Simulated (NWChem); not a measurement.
C₅H₈; SMILES CC(=C=C)C

All runs: NWChem. Medium grid unless said otherwise, to which SCAN and Minnesota functionals are sensitive. Coordinates come from a PBE0/def2-SVP optimisation. No frequency run checked for a minimum.

Task: Order these by “highest occupied level (eV)”, lowest first: M05-2X/def2-SVP; B3LYP/def2-SVP; MN15-L/def2-SVP; PBE/def2-SVP; LRC-wPBEh/def2-SVP.

Result: LRC-wPBEh/def2-SVP (-8.63), M05-2X/def2-SVP (-8.05), B3LYP/def2-SVP (-6.56), MN15-L/def2-SVP (-5.94), PBE/def2-SVP (-5.63)
